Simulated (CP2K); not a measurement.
# C3H12BP (SMILES [BH3-][P+](C)(C)C) at PM3

What is the energy difference between two shapes of C3H12BP at PM3? 

Program for the calculation: CP2K 2026.2.

3 further runs of the same task are left out: 1 that didn't finish, 2 set aside as unsound or not needed.

## (1) The molecule

C3H12BP: 17 atoms, total charge 0, spin state singlet. As SMILES, `[BH3-][P+](C)(C)C`. The shape is that of a GFN2-xTB optimisation.

Bond lengths: B1–P2 1.922 Å, P2–C3 1.836 Å, P2–C4 1.836 Å, P2–C5 1.836 Å, B1–H6 1.192 Å, B1–H7 1.193 Å, B1–H8 1.193 Å, C3–H9 1.089 Å, C3–H10 1.088 Å, C3–H11 1.088 Å, C4–H12 1.088 Å, C4–H13 1.088 Å, C4–H14 1.088 Å, C5–H15 1.088 Å, C5–H16 1.088 Å, C5–H17 1.088 Å. Some angles: B1–P2–C3 116.4°, B1–P2–C4 116.1°, B1–P2–C5 116.4°, C3–P2–C4 101.9°, C3–P2–C5 101.8°, C4–P2–C5 101.9°, P2–B1–H6 105.3°, P2–B1–H7 105.1°, P2–B1–H8 105.1°, P2–C3–H9 111.7°.

## (2) The energy at PM3

File run.inp:

```
&GLOBAL
    PROJECT_NAME run
    RUN_TYPE ENERGY
    PRINT_LEVEL MEDIUM
&END GLOBAL
&FORCE_EVAL
    METHOD Quickstep
    &DFT
        CHARGE 0
        MULTIPLICITY 1
        # Quickstep
        &QS
            METHOD PM3
            EPS_DEFAULT 1.0E-10
            &SE
                &COULOMB
                    CUTOFF [angstrom] 50
                    RC_RANGE [angstrom] 0
                &END COULOMB
                &EXCHANGE
                    CUTOFF [angstrom] 50
                    RC_RANGE [angstrom] 0
                &END EXCHANGE
            &END SE
        &END QS
        &POISSON
            PERIODIC NONE
            POISSON_SOLVER ANALYTIC
        &END POISSON
        # SCF settings
        &SCF
            SCF_GUESS ATOMIC
            EPS_SCF 1.0E-07
            MAX_SCF 30
            &OT ON
                MINIMIZER CG
                PRECONDITIONER FULL_ALL
            &END OT
            &OUTER_SCF
                EPS_SCF 1.0E-07
                MAX_SCF 10
            &END OUTER_SCF
        &END SCF
        # extra output
        &PRINT
            &MOMENTS
                PERIODIC F
                REFERENCE COM
                MAX_MOMENT 1
            &END MOMENTS
            &MO_CUBES
                NLUMO 5
                NHOMO -1
                WRITE_CUBE F
            &END MO_CUBES
            &HIRSHFELD OFF
            &END HIRSHFELD
        &END PRINT
    &END DFT
    &SUBSYS
        &CELL
            ABC [angstrom] 12.4 12.4 12.8
            PERIODIC NONE
        &END CELL
        &COORD
            UNIT bohr
            B     -0.8149255     2.0018814    -3.2508770
            P     -0.0561627     0.1423342    -0.2253687
            C      3.2026511     0.3669281     0.9456001
            C     -0.5231140    -3.2919596    -0.3857687
            C     -1.8876285     0.9810324     2.5997340
            H     -0.3778696     4.1544684    -2.7491358
            H      0.5578283     1.1521849    -4.8241117
            H     -2.9953860     1.6008248    -3.6561665
            H      3.4765480    -0.7494087     2.6520605
            H      3.6266868     2.3410116     1.3341655
            H      4.4779517    -0.2950240    -0.5256273
            H     -0.0591862    -4.2058689     1.3976603
            H      0.6677536    -4.0485492    -1.8820160
            H     -2.4868796    -3.6674104    -0.8664961
            H     -1.5669042     2.9675314     3.0260562
            H     -1.3551415    -0.1696218     4.2193238
            H     -3.8862407     0.7196266     2.1909863
        &END COORD
        &TOPOLOGY
            &CENTER_COORDINATES
            &END CENTER_COORDINATES
        &END TOPOLOGY
    &END SUBSYS
&END FORCE_EVAL
```

Command:

```sh
$ OMP_NUM_THREADS=1 cp2k.psmp -i run.inp > run.out 2>&1
```

Output:

```text
CP2K| version string:                                       CP2K version 2026.2
[...]
 GLOBAL| Method name                                                        CP2K
[...]
 GLOBAL| Run type                                                         ENERGY
[...]
                             - Atoms:                                         17
[...]
                             - Spherical basis functions:                     32
[...]
 Number of electrons:                                                         32
[...]
     1 OT CG       0.15E+00    0.0     0.30400363       -19.9110952352 -1.99E+01
[...]
     8 OT CG       0.40E+00    0.0     0.00000004       -26.4654236829 -2.76E-12
  *** SCF run converged in     8 steps ***
  Core-core repulsion energy [eV]:                           2394.69234298707261
  Core Hamiltonian energy [eV]:                             -1034.14245538188356
  Two-electron integral energy [eV]:                        -4161.42138073244678
  Electronic energy [eV]:                                   -3114.85314574810673
  Total energy [eV]:                                         -720.16080276103412
  Atomic reference energy [eV]:                               719.14389369667458
  Heat of formation [kcal/mol]:                               -23.45048197733103
[...]
 SE_DIPOLE| Moment [Debye]         -0.91640915       2.24457295      -3.65424181
 SE_DIPOLE| Derivative [a.u.]       0.00000000       0.00000000       0.00000000
 *** WARNING in qs_scf_post_se.F:140 :: Printing of MO cube files not ***
 *** implemented for Semi-Empirical method.                           ***
 ENERGY| Total FORCE_EVAL ( QS ) energy [hartree]            -26.465423682872306
[...]
```

Wall time 0.68 s (1 thread of Arm Neoverse V1, shared host).

## (3) The distorted shape

File job.inp:

```
&GLOBAL
 PROJECT_NAME job
 RUN_TYPE ENERGY
 PRINT_LEVEL MEDIUM
&END GLOBAL
&FORCE_EVAL
 METHOD QUICKSTEP
 &DFT
  &QS
   METHOD PM3
   EPS_DEFAULT 1.0E-10
   &SE
    &COULOMB
     CUTOFF [angstrom] 50
     RC_RANGE [angstrom] 0
    &END COULOMB
    &EXCHANGE
     CUTOFF [angstrom] 50
     RC_RANGE [angstrom] 0
    &END EXCHANGE
   &END SE
  &END QS
  &POISSON
   PERIODIC NONE
   POISSON_SOLVER ANALYTIC
  &END POISSON
  &SCF
   SCF_GUESS ATOMIC
   EPS_SCF 1.0E-07
   MAX_SCF 30
   &OT
    MINIMIZER CG
    PRECONDITIONER FULL_ALL
   &END OT
   &OUTER_SCF
    EPS_SCF 1.0E-07
    MAX_SCF 10
   &END OUTER_SCF
  &END SCF
  &PRINT
   &MOMENTS
    PERIODIC F
    REFERENCE COM
    MAX_MOMENT 1
   &END MOMENTS
   &MO_CUBES
    NLUMO 5
    NHOMO -1
    WRITE_CUBE F
   &END MO_CUBES
   &HIRSHFELD OFF
   &END HIRSHFELD
  &END PRINT
 &END DFT
 &SUBSYS
  &CELL
   ABC 12.3 12.5 12.8
   PERIODIC NONE
  &END CELL
  &COORD
   UNIT bohr
   B     -0.6304183     1.8380213    -3.3842349
   P     -0.1011684     0.2352312    -0.2822211
   C      3.3509909     0.1071834     0.9026711
   C     -0.5446739    -3.3234972    -0.4157152
   C     -1.9886231     0.5961632     2.7940565
   H     -0.3757531     4.2189024    -2.6525122
   H      0.5410777     1.2477257    -4.8049688
   H     -3.0138014     1.5681836    -3.3368104
   H      3.5958143    -0.6966967     2.6044640
   H      3.5071559     2.4688308     1.3908989
   H      4.4223900    -0.3108448    -0.4872375
   H      0.1715947    -4.3319874     1.2584083
   H      0.8729287    -4.0703945    -1.8301865
   H     -2.2213712    -3.6235593    -0.8175314
   H     -1.5708046     3.0734865     2.9116352
   H     -1.3867661    -0.3191407     4.2501604
   H     -3.7396754     0.7310273     2.3157422
  &END COORD
  &TOPOLOGY
   &CENTER_COORDINATES
   &END CENTER_COORDINATES
  &END TOPOLOGY
 &END SUBSYS
&END FORCE_EVAL
```

Command:

```sh
$ OMP_NUM_THREADS=1 cp2k.psmp -i job.inp -o job.out
```

Output:

```text
CP2K| version string:                                       CP2K version 2026.2
[...]
 GLOBAL| Method name                                                        CP2K
[...]
 GLOBAL| Run type                                                         ENERGY
[...]
                             - Atoms:                                         17
[...]
                             - Spherical basis functions:                     32
[...]
 Number of electrons:                                                         32
[...]
     1 OT CG       0.15E+00    0.0     0.30829570       -19.7389208723 -1.97E+01
[...]
     9 OT CG       0.53E+00    0.0     0.00000005       -26.3088886603 -3.15E-12
  *** SCF run converged in     9 steps ***
  Core-core repulsion energy [eV]:                           2389.45920519389256
  Core Hamiltonian energy [eV]:                             -1030.58505057396792
  Two-electron integral energy [eV]:                        -4149.55084558977524
  Electronic energy [eV]:                                   -3105.36047336885576
  Total energy [eV]:                                         -715.90126817496298
  Atomic reference energy [eV]:                               719.14389369667458
  Heat of formation [kcal/mol]:                                74.77672686891330
[...]
 SE_DIPOLE| Moment [Debye]         -0.63004853       1.20941072      -3.36135090
 SE_DIPOLE| Derivative [a.u.]       0.00000000       0.00000000       0.00000000
 *** WARNING in qs_scf_post_se.F:140 :: Printing of MO cube files not ***
 *** implemented for Semi-Empirical method.                           ***
 ENERGY| Total FORCE_EVAL ( QS ) energy [hartree]            -26.308888660305094
[...]
```

Run time: 0.7 s. Hardware: 1 thread of Arm Neoverse V1, shared host.

## (4) Summary of results

Level: PM3.

| quantity | value |
| --- | --- |
| first shape: total energy | -26.46542 Eh |
| first shape: dipole moment | 4.39 D |
| first shape: heat of formation | -23.5 kcal/mol |
| distorted shape: total energy | -26.30889 Eh |
| distorted shape: dipole moment | 3.63 D |
| distorted shape: heat of formation | 74.8 kcal/mol |
| energy change with the atoms displaced | 4.260 eV |

In words: With the atoms displaced the energy rises by 4.26 eV (411 kJ/mol). The first shape isn't relaxed at this level, so the change isn't measured from a minimum.
